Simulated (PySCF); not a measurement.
# Changing the system itself: SrSi (triplet)

Aim: change spin, charge, geometry, field or solvent of SrSi (triplet), one at a time, and compare with the base run.

The runs use PySCF 2.14.0; method and basis as typed in the scripts.

4 further runs of the same task are left out: 4 that didn't finish.

**1. Starting geometry**

SrSi (triplet): 2 atoms, charge 0, spin multiplicity 3.

Bond lengths: Sr1–Si2 2.966 Å.

**2. The run that the others are compared with**

The input, input.py:

```python
from pyscf import gto, dft

mol = gto.M(
    atom='Sr 0 0 0; Si 0 0 2.966',
    basis='crenbl',
    ecp={'Sr': 'crenbl', 'Si': 'crenbl'},
    charge=0,
    spin=2,
    symmetry=True,
    verbose=3,
)
mf = dft.UKS(mol, xc='bp86')
mf.kernel()
g = mf.nuc_grad_method()
g.grid_response = True
g.kernel()
mf.dip_moment()
print('orbital energies (hartree):', [e[max(0, n-3):n+3].round(4) for e, n in zip(mf.mo_energy, mol.nelec)])
```

Run with:

```
> python input.py
```

The log of this run is left out.

In short: E(SCF) = -34.467804 Eh, ⟨S²⟩ = 2.190, μ = 5.42 D, gradient on the second atom -0.0203 Eh/bohr.

The bond length is a typed value, not an optimised one. The triplet is typed in the script; nothing here shows that it is the ground state.

**3. Quintet**

Variant 1 changes spin (2S): 2 → 4.

input.py: that of step 2 with these lines changed.

```diff
@@ -7,3 +7,3 @@
     charge=0,
-    spin=2,
+    spin=4,
     symmetry=True,
```

Run with:

```
> python input.py
```

Standard output:

```text
converged SCF energy = -34.4422365042224  <S^2> = 6.0003923  2S+1 = 5.0001569
--------------- SymAdaptedUKS gradients ---------------
         x                y                z
0 Sr     0.0000000000     0.0000000000     0.0219207967
1 Si     0.0000000000     0.0000000000    -0.0219207967
----------------------------------------------
Dipole moment(X, Y, Z, Debye):  0.00000,  0.00000, -4.82929
orbital energies (hartree): [array([-0.1437, -0.1437, -0.1285, -0.0629, -0.0629, -0.0352]), array([-0.8883, -0.8849, -0.3235, -0.1354, -0.0844, -0.0844])]
```

Wall time 2.1 s (1 thread, shared host).

Outcome: E(SCF) = -34.442237 Eh (+0.6957 eV from the base), ⟨S²⟩ = 6.000, μ = 4.83 D, gradient on the second atom -0.0219 Eh/bohr.

This is not the lowest spin state: the same input with spin=2 ends 0.70 eV lower.

**4. Bond 2.373 Å**

Variant 2 changes bond length: 2.966 Å → 2.373 Å.

input.py: that of step 2 with these lines changed.

```diff
@@ -3,3 +3,3 @@
 mol = gto.M(
-    atom='Sr 0 0 0; Si 0 0 2.966',
+    atom='Sr 0 0 0; Si 0 0 2.373',
     basis='crenbl',
```

Run with:

```
> python input.py
```

Standard output:

```text
converged SCF energy = -34.3836195197551  <S^2> = 2.14804  2S+1 = 3.0971212
--------------- SymAdaptedUKS gradients ---------------
         x                y                z
0 Sr     0.0000000000     0.0000000000     0.1635987087
1 Si     0.0000000000     0.0000000000    -0.1635987087
----------------------------------------------
Dipole moment(X, Y, Z, Debye):  0.00000,  0.00000, -3.99564
orbital energies (hartree): [array([-0.1624, -0.1624, -0.159 , -0.0949, -0.0387, -0.0387]), array([-0.8768, -0.3497, -0.1451, -0.1065, -0.1065, -0.078 ])]
```

Wall time 2.4 s (1 thread, shared host).

Outcome: E(SCF) = -34.383620 Eh (+2.2908 eV from the base), ⟨S²⟩ = 2.148, μ = 4.00 D, gradient on the second atom -0.1636 Eh/bohr.

**5. Bond 2.61 Å**

Variant 3 changes bond length: 2.966 Å → 2.61 Å.

input.py: that of step 2 with these lines changed.

```diff
@@ -3,3 +3,3 @@
 mol = gto.M(
-    atom='Sr 0 0 0; Si 0 0 2.966',
+    atom='Sr 0 0 0; Si 0 0 2.61',
     basis='crenbl',
```

Run with:

```
> python input.py
```

Standard output:

```text
converged SCF energy = -34.4367388239231  <S^2> = 2.1741674  2S+1 = 3.1139476
--------------- SymAdaptedUKS gradients ---------------
         x                y                z
0 Sr     0.0000000000     0.0000000000     0.0811873186
1 Si     0.0000000000     0.0000000000    -0.0811873186
----------------------------------------------
Dipole moment(X, Y, Z, Debye):  0.00000,  0.00000, -4.73384
orbital energies (hartree): [array([-0.1637, -0.1508, -0.1508, -0.101 , -0.0405, -0.0405]), array([-0.873 , -0.343 , -0.1495, -0.0973, -0.0973, -0.0857])]
```

It took 2.4 s on 1 thread, shared host.

This run: E(SCF) = -34.436739 Eh (+0.8453 eV from the base), ⟨S²⟩ = 2.174, μ = 4.73 D, gradient on the second atom -0.0812 Eh/bohr.

**6. Bond 2.877 Å**

Variant 4 changes bond length: 2.966 Å → 2.877 Å.

input.py: that of step 2 with these lines changed.

```diff
@@ -3,3 +3,3 @@
 mol = gto.M(
-    atom='Sr 0 0 0; Si 0 0 2.966',
+    atom='Sr 0 0 0; Si 0 0 2.877',
     basis='crenbl',
```

Run with:

```
> python input.py
```

Standard output:

```text
converged SCF energy = -34.4635483472861  <S^2> = 2.187741  2S+1 = 3.1226533
--------------- SymAdaptedUKS gradients ---------------
         x                y                z
0 Sr     0.0000000000     0.0000000000     0.0307194181
1 Si     0.0000000000     0.0000000000    -0.0307194181
----------------------------------------------
Dipole moment(X, Y, Z, Debye):  0.00000,  0.00000, -5.28632
orbital energies (hartree): [array([-0.1664, -0.1415, -0.1415, -0.1065, -0.0436, -0.0436]), array([-0.8731, -0.3345, -0.1535, -0.0916, -0.09  , -0.09  ])]
```

Wall time 2.5 s (1 thread, shared host).

Result: E(SCF) = -34.463548 Eh (+0.1158 eV from the base), ⟨S²⟩ = 2.188, μ = 5.29 D, gradient on the second atom -0.0307 Eh/bohr.

**7. Bond 5.932 Å**

Variant 5 changes bond length: 2.966 Å → 5.932 Å.

input.py: that of step 2 with these lines changed.

```diff
@@ -3,3 +3,3 @@
 mol = gto.M(
-    atom='Sr 0 0 0; Si 0 0 2.966',
+    atom='Sr 0 0 0; Si 0 0 5.932',
     basis='crenbl',
```

Run with:

```
> python input.py
```

Standard output:

```text
converged SCF energy = -34.4396769431148  <S^2> = 2.0957981  2S+1 = 3.0631997
--------------- SymAdaptedUKS gradients ---------------
         x                y                z
0 Sr     0.0000000000     0.0000000000    -0.0020753401
1 Si     0.0000000000     0.0000000000     0.0020753401
----------------------------------------------
Dipole moment(X, Y, Z, Debye):  0.00000,  0.00000, -4.48028
orbital energies (hartree): [array([-0.1493, -0.1384, -0.1384, -0.1363, -0.0592, -0.0592]), array([-0.8659, -0.3328, -0.1515, -0.1051, -0.0751, -0.0751])]
```

Run time: 3.2 s. Hardware: 1 thread, shared host.

This run: E(SCF) = -34.439677 Eh (+0.7654 eV from the base), ⟨S²⟩ = 2.096, μ = 4.48 D, gradient on the second atom 0.0021 Eh/bohr.

**8. Comparison**

```tsv
run	E(SCF) (hartree)	from base (eV)	SCF dipole (D)
base	-34.467804	0	5.42
quintet	-34.442237	+0.6957	4.83
bond 2.373 Å	-34.383620	+2.2908	4.00
bond 2.61 Å	-34.436739	+0.8453	4.73
bond 2.877 Å	-34.463548	+0.1158	5.29
bond 5.932 Å	-34.439677	+0.7654	4.48
```

**Reading.** Of the runs whose energies can be compared, “bond 2.373 Å” moves the SCF energy most (+2.291 eV). The quintet solution found lies 0.70 eV above the base triplet at this geometry and level.
